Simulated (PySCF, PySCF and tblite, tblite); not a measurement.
# C₇H₃NS₂: telling isomers apart by computed NMR, part 3 of 3

PySCF and tblite. Atoms count from 0.

## 13. Shieldings, isomer B, conformer 1: B97-2/pcSseg-1 in cyclohexane

The job: settings as JSON, then the geometry in Å.

```
{"job": {"xc": "B97-2", "basis": "pcSseg-1", "solvent": "cyclohexane", "kind": "nmr", "pop": false}, "charge": 0, "multiplicity": 1}
N      4.367461     0.015430     0.575736
C      3.235454     0.130466     0.424296
C      1.857231     0.262346     0.242355
C      0.910989    -0.715818     0.392405
C     -0.390242    -0.240365     0.130563
C     -1.707974    -0.773240     0.125981
C     -2.629372     0.156091    -0.211791
S     -1.957859     1.725598    -0.543164
C     -0.386034     1.110514    -0.216516
S      1.180731     1.815313    -0.229569
H      1.147662    -1.725073     0.677182
H     -1.941249    -1.794720     0.363578
H     -3.691186     0.033946    -0.294397
```

Output:

```text
coarse grid: 13776 points
cycle   1  E = -1119.4102810713  dE =  2.145e+00  |g| = 4.713e-01  |ddm| = 4.377e+00
cycle   2  E = -1119.2457927053  dE =  1.645e-01  |g| = 9.617e-01  |ddm| = 1.534e+00
cycle   3  E = -1119.4643730533  dE = -2.186e-01  |g| = 1.097e-01  |ddm| = 1.041e+00
cycle   4  E = -1119.4662409258  dE = -1.868e-03  |g| = 6.335e-02  |ddm| = 1.535e-01
cycle   5  E = -1119.4672673170  dE = -1.026e-03  |g| = 1.803e-02  |ddm| = 9.411e-02
cycle   6  E = -1119.4673500409  dE = -8.272e-05  |g| = 5.079e-03  |ddm| = 2.260e-02
cycle   7  E = -1119.4673563159  dE = -6.275e-06  |g| = 9.713e-04  |ddm| = 6.075e-03
final grid: 129056 points
cycle   8  E = -1119.5177528238  dE = -5.933e-05  |g| = 3.394e-03  |ddm| = 4.681e-02
cycle   9  E = -1119.5177523041  dE =  5.197e-07  |g| = 2.771e-03  |ddm| = 5.852e-03
cycle  10  E = -1119.5177535629  dE = -1.259e-06  |g| = 1.600e-03  |ddm| = 4.420e-03
cycle  11  E = -1119.5177541682  dE = -6.053e-07  |g| = 3.704e-04  |ddm| = 1.647e-03
cycle  12  E = -1119.5177541970  dE = -2.883e-08  |g| = 1.331e-04  |ddm| = 3.939e-04
cycle  13  E = -1119.5177542011  dE = -4.045e-09  |g| = 3.548e-05  |ddm| = 1.453e-04
cycle  14  E = -1119.5177542013  dE = -2.337e-10  |g| = 1.695e-05  |ddm| = 4.699e-05
converged SCF energy = -1119.5177542013

GIAO shielding tensors (ppm)
atom      isotropic    diamagn.    paramagn.     s11        s22        s33       span
  0 N      -42.352     340.683    -383.035   -206.445   -137.157    216.545    422.990
  1 C       67.545     255.315    -187.770    -47.256    -41.732    291.622    338.877
  2 C       68.736     263.732    -194.995     -2.633     84.987    123.855    126.487
  3 C       51.105     246.683    -195.578    -34.477     34.809    152.982    187.460
  4 C       39.808     254.148    -214.340     -0.934     10.877    109.482    110.416
  5 C       63.531     246.880    -183.349    -19.322     52.786    157.129    176.451
  6 C       49.488     261.013    -211.525    -32.004     53.460    127.008    159.012
  7 S      310.573    1055.512    -744.939    160.769    340.533    430.416    269.647
  8 C       32.539     267.141    -234.602    -19.191      9.437    107.371    126.562
  9 S      280.685    1054.558    -773.873    116.236    313.177    412.641    296.405
 10 H       23.780      31.052      -7.273     19.861     23.855     27.624      7.763
 11 H       24.240      30.333      -6.092     20.149     25.360     27.213      7.064
 12 H       24.332      29.614      -5.281     20.816     24.648     27.532      6.717
```

It took 26 s on 1 thread of INTEL XEON PLATINUM 8581C at 2.30GHz, shared host; peak memory 1.1 GiB.

Key values: HOMO -6.83 eV, LUMO -1.78 eV; dipole 5.76 D.

## 14. Single-point energy, isomer B, conformer 1: PBE0/def2-SVP in cyclohexane

Changed since step 13:

```diff
@@ -1,2 +1,2 @@
-{"job": {"xc": "B97-2", "basis": "pcSseg-1", "solvent": "cyclohexane", "kind": "nmr", "pop": false}, "charge": 0, "multiplicity": 1}
+{"job": {"xc": "PBE0", "basis": "def2-SVP", "solvent": "cyclohexane", "kind": "sp"}, "charge": 0, "multiplicity": 1}
 N      4.367461     0.015430     0.575736
```

Output:

```text
coarse grid: 13776 points
cycle   1  E = -1118.3431797691  dE =  2.124e+00  |g| = 4.634e-01  |ddm| = 5.132e+00
cycle   2  E = -1118.1934545213  dE =  1.497e-01  |g| = 9.244e-01  |ddm| = 1.376e+00
cycle   3  E = -1118.3983671986  dE = -2.049e-01  |g| = 9.336e-02  |ddm| = 9.078e-01
cycle   4  E = -1118.3995304054  dE = -1.163e-03  |g| = 6.244e-02  |ddm| = 1.701e-01
cycle   5  E = -1118.4005607957  dE = -1.030e-03  |g| = 1.533e-02  |ddm| = 9.861e-02
cycle   6  E = -1118.4006216321  dE = -6.084e-05  |g| = 4.305e-03  |ddm| = 2.229e-02
cycle   7  E = -1118.4006263830  dE = -4.751e-06  |g| = 7.662e-04  |ddm| = 5.747e-03
final grid: 129056 points
cycle   8  E = -1118.5180702444  dE = -1.187e-05  |g| = 1.027e-02  |ddm| = 4.183e-02
cycle   9  E = -1118.5180319070  dE =  3.834e-05  |g| = 1.531e-02  |ddm| = 3.374e-02
cycle  10  E = -1118.5180987789  dE = -6.687e-05  |g| = 1.809e-03  |ddm| = 2.328e-02
cycle  11  E = -1118.5180996763  dE = -8.974e-07  |g| = 3.509e-04  |ddm| = 2.643e-03
cycle  12  E = -1118.5180997067  dE = -3.034e-08  |g| = 9.963e-05  |ddm| = 5.178e-04
cycle  13  E = -1118.5180997088  dE = -2.075e-09  |g| = 4.365e-05  |ddm| = 1.327e-04
cycle  14  E = -1118.5180997092  dE = -3.984e-10  |g| = 1.835e-05  |ddm| = 5.825e-05
converged SCF energy = -1118.5180997092
```

Run time: 9.1 s. Hardware: 1 thread of INTEL XEON PLATINUM 8581C at 2.30GHz, shared host.

This run: HOMO -6.99 eV, LUMO -1.61 eV; dipole 5.55 D.

## 15. The ensemble, isomer B: properties at B97-2/pcSseg-1 in cyclohexane

The job: settings as JSON, then the geometry in Å.

```
{"job": {"study": "conf", "smiles": "N#Cc1cc2ccsc2s1", "search": {"seed": 3639, "n_embed": 45, "ff_keep": 10, "window": 2.5, "nmax": 4, "temps": [250, 298.15, 350], "t_ref": 298.15, "order": 0.0005}, "level": {"nmr": {"xc": "B97-2", "basis": "pcSseg-1", "solvent": "cyclohexane"}, "sp": {"xc": "PBE0", "basis": "def2-SVP", "solvent": "cyclohexane"}, "change": "B97-2/pcSseg-1; solvent cyclohexane; energies PBE0/def2-SVP"}, "kind": "conf"}, "charge": 0, "multiplicity": 1}
N      4.367461     0.015430     0.575736
C      3.235454     0.130466     0.424296
C      1.857231     0.262346     0.242355
C      0.910989    -0.715818     0.392405
C     -0.390242    -0.240365     0.130563
C     -1.707974    -0.773240     0.125981
C     -2.629372     0.156091    -0.211791
S     -1.957859     1.725598    -0.543164
C     -0.386034     1.110514    -0.216516
S      1.180731     1.815313    -0.229569
H      1.147662    -1.725073     0.677182
H     -1.941249    -1.794720     0.363578
H     -3.691186     0.033946    -0.294397
```

Output:

```text
conformer  sym    E(xTB)   E(DFT)   G(298.15 K)  weight  dipole/D
    1     Cs      0.000    0.000    0.000   1.0000    5.547

mean shielding (ppm) by class
class atoms           250 K   298.15 K      350 K
  0 N  0            -42.352    -42.352    -42.352
  1 C  1             67.545     67.545     67.545
  2 C  2             68.736     68.736     68.736
  3 C  3             51.105     51.105     51.105
  4 C  4             39.808     39.808     39.808
  5 C  5             63.531     63.531     63.531
  6 C  6             49.488     49.488     49.488
  7 S  7            310.573    310.573    310.573
  8 C  8             32.539     32.539     32.539
  9 S  9            280.685    280.685    280.685
 10 H  10             23.78      23.78      23.78
 11 H  11            24.241     24.241     24.241
 12 H  12            24.332     24.332     24.332
```

It took 35 s on 1 thread of INTEL XEON PLATINUM 8581C at 2.30GHz, shared host. This counts the runs that the step sums up.

Against the first level, at 298 K (shieldings, ppm; largest changes first):

| atoms | KT2/pcSseg-1 in water | B97-2/pcSseg-1 in cyclohexane | change |
| --- | --- | --- | --- |
| N0 | -16.3 | -42.4 | -26.1 |
| S9 | 299 | 281 | -18 |
| S7 | 326 | 311 | -15 |
| C8 | 42.1 | 32.5 | -9.5 |
| C2 | 78.1 | 68.7 | -9.4 |
| C3 | 57.8 | 51.1 | -6.7 |
| C5 | 69.6 | 63.5 | -6.1 |
| C6 | 55.4 | 49.5 | -5.9 |
| C4 | 44.7 | 39.8 | -4.9 |
| C1 | 71.3 | 67.5 | -3.7 |

Weights: from PBE0/def2-SVP in water energies 1: 100 %; from PBE0/def2-SVP in cyclohexane energies 1: 100 % (with a dispersion term where the level has one and the same thermal terms, so they don't follow from the SCF energies alone). Times: 31 s and 35 s.

## 16. Which isomer fits the signals?

The job: settings as JSON, then the geometry in Å.

```
{"job": {"study": "set", "relation": "regioisomers", "members": [{"smiles": "[N:1]#[C:2][c:3]1[cH:4][s:5][c:6]2[s:7][cH:8][cH:9][c:10]12"}, {"smiles": "[N:1]#[C:2][c:3]1[cH:4][c:5]2[cH:6][cH:7][s:8][c:9]2[s:10]1"}], "charge": 0, "search": {"seed": 3639, "n_embed": 45, "ff_keep": 10, "window": 2.5, "nmax": 4, "temps": [250, 298.15, 350], "t_ref": 298.15, "order": 0.0005}, "level": {"nmr": {"xc": "KT2", "basis": "pcSseg-1", "solvent": "water"}, "sp": {"xc": "PBE0", "basis": "def2-SVP", "solvent": "water"}}, "dp4": {"C": [2.5, 10], "H": [0.15, 10]}, "second_levels": [{"nmr": {"xc": "B97-2", "basis": "pcSseg-1", "solvent": "tetrahydrofuran"}, "wide": true, "sp": {"xc": "PBE0", "basis": "pcseg-1", "solvent": "tetrahydrofuran"}, "alter": {"geometry": "GFN1-xTB"}, "change": "B97-2/pcSseg-1; solvent tetrahydrofuran; energies PBE0/pcseg-1; GFN1-xTB geometries"}, {"nmr": {"xc": "B97-2", "basis": "pcSseg-1", "solvent": "cyclohexane"}, "wide": true, "sp": {"xc": "PBE0", "basis": "def2-SVP", "solvent": "cyclohexane"}, "change": "B97-2/pcSseg-1; solvent cyclohexane; energies PBE0/def2-SVP"}], "kind": "set"}, "charge": 0, "multiplicity": 1}
N     -1.922590     2.838163     0.286912
C     -1.614132     1.742789     0.146592
C     -1.208109     0.408346    -0.022877
C     -2.063296    -0.636642    -0.235863
S     -1.269898    -2.159595    -0.407752
C      0.256948    -1.386171    -0.189137
S      1.883352    -1.947768    -0.161370
C      2.427566    -0.322676     0.116392
C      1.427501     0.587253     0.182787
C      0.156566    -0.016043     0.006967
H     -3.132941    -0.593549    -0.302028
H      3.481385    -0.152579     0.213433
H      1.573261     1.638959     0.348215
```

Output:

```text
isomer  G rel   conformers  SMILES
A     0.000      1   N#Cc1csc2sccc12
B     0.603      1   N#Cc1cc2ccsc2s1

signals of isomer A at the second level: probabilities [1.0, 0.0]

signals of isomer B at the second level: probabilities [0.0, 1.0]
```

The 2 candidates (regioisomers), with energies and dipoles from their ensembles above, at 298 K; shieldings at KT2/pcSseg-1 in water:

| isomer | SMILES | conformers | ΔE | ΔG | μ rms (D) |
| --- | --- | --- | --- | --- | --- |
| A | N#Cc1csc2sccc12 | 1 | 0.00 | 0.00 | 4.56 |
| B | N#Cc1cc2ccsc2s1 | 1 | 0.58 | 0.60 | 6.49 |

Energies in kcal/mol.

The signals of isomer A, computed at a second level (B97-2/pcSseg-1 in tetrahydrofuran on GFN1-xTB geometries), stand in for a spectrum. The test takes 7 C values, 3 H values (hydrogens on carbon alone). Each candidate's shieldings are matched to them as sorted lists by a straight-line fit, or by a shift alone where signals are few or close (slope 1; a small slope inflates the errors), and the errors are weighed by Student-t tails (C: width 2.5 ppm, H: width 0.15 ppm).

| candidate | C slope | C mean error | C largest | H slope | H mean error | H largest | P(C) | P(H) | P(all) |
| --- | --- | --- | --- | --- | --- | --- | --- | --- | --- |
| A | 1.01 | 0.7 | 1.6 | 1.00 | 0.01 | 0.01 | 100.0 | 60.1 | 100.0 |
| B | 0.77 | 3.9 | 6.2 | 1.00 | 0.03 | 0.05 | 0.0 | 39.9 | 0.0 |

Errors in ppm, probabilities in per cent.

The signals of isomer B, computed at a second level (B97-2/pcSseg-1 in cyclohexane), stand in for a spectrum. The test takes 7 C values, 3 H values (hydrogens on carbon alone). Each candidate's shieldings are matched to them as sorted lists by a straight-line fit, or by a shift alone where signals are few or close (slope 1; a small slope inflates the errors), and the errors are weighed by Student-t tails (C: width 2.5 ppm, H: width 0.15 ppm).

| candidate | C slope | C mean error | C largest | H slope | H mean error | H largest | P(C) | P(H) | P(all) |
| --- | --- | --- | --- | --- | --- | --- | --- | --- | --- |
| A | 1.14 | 4.6 | 9.9 | 1.00 | 0.03 | 0.04 | 0.0 | 40.2 | 0.0 |
| B | 0.97 | 1.6 | 3.4 | 1.00 | 0.00 | 0.00 | 100.0 | 59.8 | 100.0 |

Errors in ppm, probabilities in per cent.

## 17. Results

This closing draws on all 3 parts.

| quantity | value |
| --- | --- |
| conformers, isomer A | 1; the first in weight is no. 1 (Cs), 100 % at 298 K |
| root-mean-square dipole, isomer A | 4.56 D |
| averaged ¹³C shifts, isomer A (KT2/pcSseg-1 in water) | 141.9, 141.9, 137.8, 130.2, 114.7, 114.2, 96.5 ppm |
| averaged ¹H shifts, isomer A (KT2/pcSseg-1 in water) | 8.10, 7.69, 7.54 ppm |
| conformers, isomer B | 1; the first in weight is no. 1 (Cs), 100 % at 298 K |
| root-mean-square dipole, isomer B | 6.49 D |
| averaged ¹³C shifts, isomer B (KT2/pcSseg-1 in water) | 144.4, 141.8, 131.0, 128.7, 116.8, 115.2, 108.3 ppm |
| averaged ¹H shifts, isomer B (KT2/pcSseg-1 in water) | 8.12, 7.66, 7.57 ppm |
| lowest in free energy | isomer A |
| signals of A (B97-2/pcSseg-1 in tetrahydrofuran on GFN1-xTB geometries) | best fit A, 100 % |
| signals of B (B97-2/pcSseg-1 in cyclohexane) | best fit B, 100 % |

What this shows: The search found one conformer for isomer A in the window, so the averages are its own values. The search found one conformer for isomer B in the window, so the averages are its own values. Between KT2/pcSseg-1 in water and B97-2/pcSseg-1 in tetrahydrofuran, N0 of isomer A changes most, by 17.9 ppm of raw shielding (the geometries differ too). Going from KT2/pcSseg-1 in water to B97-2/pcSseg-1 in cyclohexane moves N0 of isomer B most, by 26.1 ppm of raw shielding. The test names the right isomer, A, with 100 %. The test names the right isomer, B, with 100 %. The stand-in spectrum is computed, so it shares conformers and some errors with the candidates; a measured one would test harder.

Hardware for the timed runs behind this: one thread of Intel Xeon Platinum 8581C. The machines were shared with other jobs.
